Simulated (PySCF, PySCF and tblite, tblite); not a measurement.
# C₆H₉NO: a path driven as rotation about a bond, and NMR exchange

How fast is rotation about a bond in C₆H₉NO (`CN(C)c1ccoc1`), and when do the exchanging lines merge?

Computed with tblite 0.8.0 (tight binding) and PySCF 2.14.0 (DFT, with response routines of our own); each step states its level. Atoms count from 0 throughout.

### 1 The molecule as given

17 atoms, charge 0, multiplicity 1; geometry from: force field or distance geometry start.

Bonds of the start (Å): C0–H10 1.09, C0–H8 1.10, C0–H9 1.09, C0–N1 1.45, C2–H11 1.09, C2–H12 1.09, C2–H13 1.10, C3–C4 1.42, C3–C7 1.38, C4–C5 1.37, C4–H14 1.09, C5–H15 1.09, C5–O6 1.35, C7–H16 1.08, N1–C2 1.45, N1–C3 1.37, O6–C7 1.35.

### 2 GFN2-xTB relaxation, start minimum

Job settings and geometry (Å):

```
{"job": {"xc": "GFN2-xTB", "basis": "xTB", "kind": "relax"}, "charge": 0, "multiplicity": 1}
C     -1.389700     1.372400     0.064100
N     -0.860300     0.025300     0.122300
C     -1.678600    -1.020000    -0.470800
C      0.495400    -0.157500     0.221300
C      1.477400     0.807200     0.554500
C      2.687300     0.160500     0.533700
O      2.527200    -1.148500     0.234700
C      1.199300    -1.339200     0.064300
H     -2.486900     1.364900     0.132800
H     -1.123800     1.855700    -0.874200
H     -1.044200     1.987000     0.897500
H     -1.499900    -1.087500    -1.548900
H     -1.508800    -1.993000    -0.006000
H     -2.748600    -0.803500    -0.334000
H      1.331500     1.865500     0.763600
H      3.708200     0.476800     0.725900
H      0.907500    -2.354000    -0.174600
```

The run is started by

```
$ OMP_NUM_THREADS=1 python ens_run.py task.json out
```

One launch serves the whole session.

The log of the run:

```text
step      E/eV     max force
  0    -664.13124    0.944
  1    -664.17327    0.540
  2    -664.18932    0.401
  3    -664.20434    0.362
  4    -664.21198    0.280
  5    -664.21516    0.128
  6    -664.21763    0.128
  7    -664.22053    0.165
  8    -664.22277    0.122
  9    -664.22407    0.073
 10    -664.22483    0.072
 11    -664.22564    0.088
 12    -664.22668    0.094
 13    -664.22766    0.083
 14    -664.22834    0.054
 15    -664.22889    0.057
 16    -664.22942    0.055
 17    -664.22987    0.057
 18    -664.23016    0.047
 19    -664.23034    0.041
 20    -664.23051    0.039
 21    -664.23070    0.046
 22    -664.23089    0.042
 23    -664.23108    0.035
 24    -664.23131    0.045
 25    -664.23158    0.052
 26    -664.23185    0.056
 27    -664.23208    0.044
 28    -664.23229    0.039
 29    -664.23251    0.040
 30    -664.23273    0.036
 31    -664.23285    0.024
 32    -664.23289    0.013
 33    -664.23292    0.014
 34    -664.23294    0.012
 35    -664.23297    0.013
 36    -664.23300    0.013
 37    -664.23302    0.012
 38    -664.23306    0.016
 39    -664.23310    0.019
 40    -664.23317    0.019
 41    -664.23324    0.020
 42    -664.23332    0.023
 43    -664.23344    0.029
 44    -664.23361    0.038
 45    -664.23381    0.036
 46    -664.23402    0.030
 47    -664.23421    0.031
 48    -664.23438    0.034
 49    -664.23456    0.036
 50    -664.23472    0.027
 51    -664.23487    0.029
 52    -664.23504    0.037
 53    -664.23523    0.036
 54    -664.23540    0.034
 55    -664.23551    0.023
 56    -664.23559    0.022
 57    -664.23568    0.026
 58    -664.23579    0.026
 59    -664.23588    0.019
 60    -664.23589    0.033
 61    -664.23596    0.017
 62    -664.23598    0.013
 63    -664.23602    0.013
 64    -664.23605    0.014
 65    -664.23609    0.015
 66    -664.23613    0.013
 67    -664.23617    0.010
 68    -664.23619    0.009
 69    -664.23620    0.009
 70    -664.23622    0.009
 71    -664.23623    0.010
 72    -664.23626    0.012
 73    -664.23629    0.013
 74    -664.23632    0.013
 75    -664.23634    0.011
 76    -664.23637    0.009
 77    -664.23640    0.009
 78    -664.23641    0.010
 79    -664.23643    0.009
 80    -664.23644    0.011
 81    -664.23646    0.009
 82    -664.23648    0.009
 83    -664.23650    0.007
 84    -664.23651    0.006
 85    -664.23652    0.009
 86    -664.23652    0.006
 87    -664.23653    0.008
 88    -664.23655    0.008
 89    -664.23656    0.010
 90    -664.23658    0.011
 91    -664.23660    0.010
 92    -664.23663    0.008
 93    -664.23664    0.009
 94    -664.23665    0.009
 95    -664.23666    0.008
 96    -664.23667    0.007
 97    -664.23667    0.005
 98    -664.23668    0.003
 99    -664.23668    0.003
```

Gain 0.105 eV; displacement 0.17 Å root mean square.

### 3 Relaxed scan, rotation

Job settings and geometry (Å):

```
{"job": {"xc": "GFN2-xTB", "basis": "xTB", "coordinate": [["t", [4, 3, 1, 0], 0.25], ["t", [4, 3, 1, 2], 0.25], ["t", [7, 3, 1, 0], 0.25], ["t", [7, 3, 1, 2], 0.25]], "kind": "drive"}, "charge": 0, "multiplicity": 1}
C     -1.379286     1.364074    -0.027670
N     -0.899511     0.027592     0.245508
C     -1.666980    -1.017166    -0.391027
C      0.474710    -0.154464     0.247763
C      1.462127     0.781615     0.679601
C      2.656785     0.140908     0.591032
O      2.501146    -1.109670     0.142244
C      1.175450    -1.287633    -0.074407
H     -2.445630     1.405011     0.194180
H     -1.228434     1.663167    -1.074557
H     -0.869413     2.076100     0.616099
H     -1.478089    -1.087319    -1.471248
H     -1.421036    -1.972584     0.069379
H     -2.726666    -0.819610    -0.234001
H      1.308637     1.786404     1.013999
H      3.654193     0.465131     0.813789
H      0.874997    -2.249525    -0.434502
```

The log of the run:

```text
point  coordinate     E/eV
  0     26.000     -664.22320
  1     40.800     -664.18740
  2     55.700     -664.12808
  3     70.900     -664.07274
  4     86.200     -664.04715
  5    101.500     -664.05437
  6    116.700     -664.09539
  7    131.800     -664.15716
  8    146.600     -664.20992
  9    161.300     -664.23183
 10    176.200     -664.23460
 11    191.000     -664.21734
```

The highest point is number 4, 4.1 kcal/mol above the first.

### 4 Nudged elastic band, leg 1

The job, as its differences from that of step 3:

```diff
@@ -1,2 +1,2 @@
-{"job": {"xc": "GFN2-xTB", "basis": "xTB", "coordinate": [["t", [4, 3, 1, 0], 0.25], ["t", [4, 3, 1, 2], 0.25], ["t", [7, 3, 1, 0], 0.25], ["t", [7, 3, 1, 2], 0.25]], "kind": "drive"}, "charge": 0, "multiplicity": 1}
+{"job": {"xc": "GFN2-xTB", "basis": "xTB", "kind": "neb"}, "charge": 0, "multiplicity": 1}
 C     -1.379286     1.364074    -0.027670
```

The log of the run:

```text
image   E - E0 / eV
  0       0.0000
  1       0.0475
  2       0.1598
  3       0.1857
  4       0.0928
  5       0.0132
  6      -0.0000
```

Hardware: 1 thread of AMD EPYC 7B13, shared host.

The highest point is number 3, 4.3 kcal/mol above the first.

### 5 Saddle search, leg 1

Job settings and geometry (Å):

```
{"job": {"xc": "GFN2-xTB", "basis": "xTB", "kind": "saddle"}, "charge": 0, "multiplicity": 1}
C     -1.353526     1.193076    -0.780035
N     -0.903493     0.270746     0.243302
C     -1.684763    -0.951527     0.262379
C      0.490155     0.026280     0.183155
C      1.391016     0.219058     1.268210
C      2.618879    -0.122684     0.798183
O      2.547824    -0.506326    -0.487430
C      1.258606    -0.416424    -0.857556
H     -2.396028     1.444711    -0.585699
H     -1.276374     0.784912    -1.798574
H     -0.756947     2.101839    -0.719957
H     -1.683093    -1.478273    -0.704237
H     -1.284956    -1.619303     1.023383
H     -2.714371    -0.702051     0.520105
H      1.138421     0.573365     2.244983
H      3.586317    -0.136327     1.259313
H      1.022334    -0.681072    -1.869526
```

The log of the run:

```text
step      E/eV     max force
  0    -664.05093   0.0297
  1    -664.04833   0.0410
  2    -664.04617   0.0889
  3    -664.04752   0.0088
  4    -664.04675   0.0240
  5    -664.04714   0.0045
  6    -664.04681   0.0046
  7    -664.04670   0.0077
  8    -664.04671   0.0000
lowest wavenumbers (cm-1): -70.8 148.5 181.5 213.4 237.8 341.2
```

Hardware: 1 thread of AMD EPYC 7B13, shared host.

Point group Cs; 1 imaginary mode, 71i cm⁻¹, carried by C0, C2, C7, C4. Steps downhill from it reached both ends.

### 6 Saddle search, other pyramid

Job settings and geometry (Å):

```
{"job": {"xc": "GFN2-xTB", "basis": "xTB", "kind": "saddle"}, "charge": 0, "multiplicity": 1}
C     -1.561533    -0.548847     1.283823
N     -0.910079     0.245860     0.260541
C     -1.224517     1.656537     0.379548
C      0.485220     0.006063     0.195838
C      1.405094     0.295153     1.242379
C      2.625429    -0.081171     0.779905
O      2.531654    -0.577905    -0.464995
C      1.235650    -0.524295    -0.816759
H     -2.640532    -0.441860     1.172189
H     -1.283376    -0.250417     2.305841
H     -1.296761    -1.595136     1.140804
H     -0.926284     2.086147     1.347767
H     -0.716833     2.200167    -0.415443
H     -2.300416     1.783852     0.259623
H      1.167433     0.722057     2.193791
H      3.602069    -0.049419     1.220700
H      0.979493    -0.886075    -1.793310
```

The log of the run:

```text
step      E/eV     max force
  0    -664.02066   0.4263
  1    -664.04628   0.0565
  2    -664.04670   0.0055
  3    -664.04671   0.0010
lowest wavenumbers (cm-1): -55.8 147.7 179.9 209.2 235.8 342.9
```

Point group Cs; 1 imaginary mode, 56i cm⁻¹, carried by C4, C0, C2, C7. Steps downhill from it reached both ends.

### 7 Shieldings, start: PBE0/pcSseg-1

Job settings and geometry (Å):

```
{"job": {"kind": "nmr", "xc": "PBE0", "basis": "pcSseg-1", "pop": false}, "charge": 0, "multiplicity": 1}
C     -1.379286     1.364074    -0.027670
N     -0.899511     0.027592     0.245508
C     -1.666980    -1.017166    -0.391027
C      0.474710    -0.154464     0.247763
C      1.462127     0.781615     0.679601
C      2.656785     0.140908     0.591032
O      2.501146    -1.109670     0.142244
C      1.175450    -1.287633    -0.074407
H     -2.445630     1.405011     0.194180
H     -1.228434     1.663167    -1.074557
H     -0.869413     2.076100     0.616099
H     -1.478089    -1.087319    -1.471248
H     -1.421036    -1.972584     0.069379
H     -2.726666    -0.819610    -0.234001
H      1.308637     1.786404     1.013999
H      3.654193     0.465131     0.813789
H      0.874997    -2.249525    -0.434502
```

The log of the run:

```text
coarse grid: 14248 points
cycle   1  E = -363.4210181861  dE =  1.448e+00  |g| = 4.432e-01  |ddm| = 3.764e+00
cycle   2  E = -363.4111499905  dE =  9.868e-03  |g| = 5.316e-01  |ddm| = 7.996e-01
cycle   3  E = -363.4636132740  dE = -5.246e-02  |g| = 1.044e-01  |ddm| = 4.027e-01
cycle   4  E = -363.4652277123  dE = -1.614e-03  |g| = 4.520e-02  |ddm| = 1.044e-01
cycle   5  E = -363.4656666190  dE = -4.389e-04  |g| = 1.414e-02  |ddm| = 5.194e-02
cycle   6  E = -363.4657134293  dE = -4.681e-05  |g| = 4.131e-03  |ddm| = 1.566e-02
cycle   7  E = -363.4657171340  dE = -3.705e-06  |g| = 7.328e-04  |ddm| = 3.366e-03
final grid: 137800 points
cycle   8  E = -363.5221159956  dE = -3.966e-05  |g| = 1.156e-02  |ddm| = 3.667e-02
cycle   9  E = -363.5220810382  dE =  3.496e-05  |g| = 1.781e-02  |ddm| = 2.045e-02
cycle  10  E = -363.5221416658  dE = -6.063e-05  |g| = 2.981e-03  |ddm| = 1.383e-02
cycle  11  E = -363.5221436646  dE = -1.999e-06  |g| = 3.181e-04  |ddm| = 2.557e-03
cycle  12  E = -363.5221436788  dE = -1.421e-08  |g| = 1.761e-04  |ddm| = 3.693e-04
cycle  13  E = -363.5221436862  dE = -7.440e-09  |g| = 2.496e-05  |ddm| = 2.060e-04
cycle  14  E = -363.5221436864  dE = -1.276e-10  |g| = 1.189e-05  |ddm| = 3.393e-05
converged SCF energy = -363.5221436864

GIAO shielding tensors (ppm)
atom      isotropic    diamagn.    paramagn.     s11        s22        s33       span
  0 C      143.564     247.281    -103.717    118.839    127.472    184.382     65.543
  1 N      213.825     326.789    -112.964    174.571    208.337    258.567     83.997
  2 C      145.002     247.620    -102.618    120.546    128.393    186.067     65.521
  3 C       40.130     253.361    -213.231    -24.476     24.754    120.113    144.589
  4 C       78.318     252.546    -174.228     -5.079     79.393    160.640    165.719
  5 C       39.433     253.933    -214.500    -36.508     46.224    108.583    145.091
  6 O       59.382     397.977    -338.595    -74.932    -13.214    266.293    341.226
  7 C       59.400     254.960    -195.560      5.268     62.399    110.533    105.265
  8 H       29.118      30.307      -1.189     24.629     27.127     35.597     10.968
  9 H       29.146      30.533      -1.386     25.882     26.091     35.467      9.585
 10 H       28.413      31.368      -2.955     22.890     27.767     34.583     11.693
 11 H       29.354      30.858      -1.504     26.308     26.545     35.209      8.901
 12 H       28.862      31.123      -2.260     24.490     26.846     35.251     10.762
 13 H       29.092      30.249      -1.157     24.356     27.420     35.501     11.145
 14 H       25.341      32.313      -6.972     22.358     25.161     28.504      6.146
 15 H       24.373      29.521      -5.148     21.436     25.282     26.401      4.964
 16 H       24.837      33.079      -8.242     21.107     24.921     28.482      7.376
```

It took 20 s on 1 thread of AMD EPYC 7B13, shared host; peak memory 0.84 GiB.

In short: HOMO -5.52 eV, LUMO 0.62 eV; dipole 1.74 D.

(Part 1 of 2 ends here.)
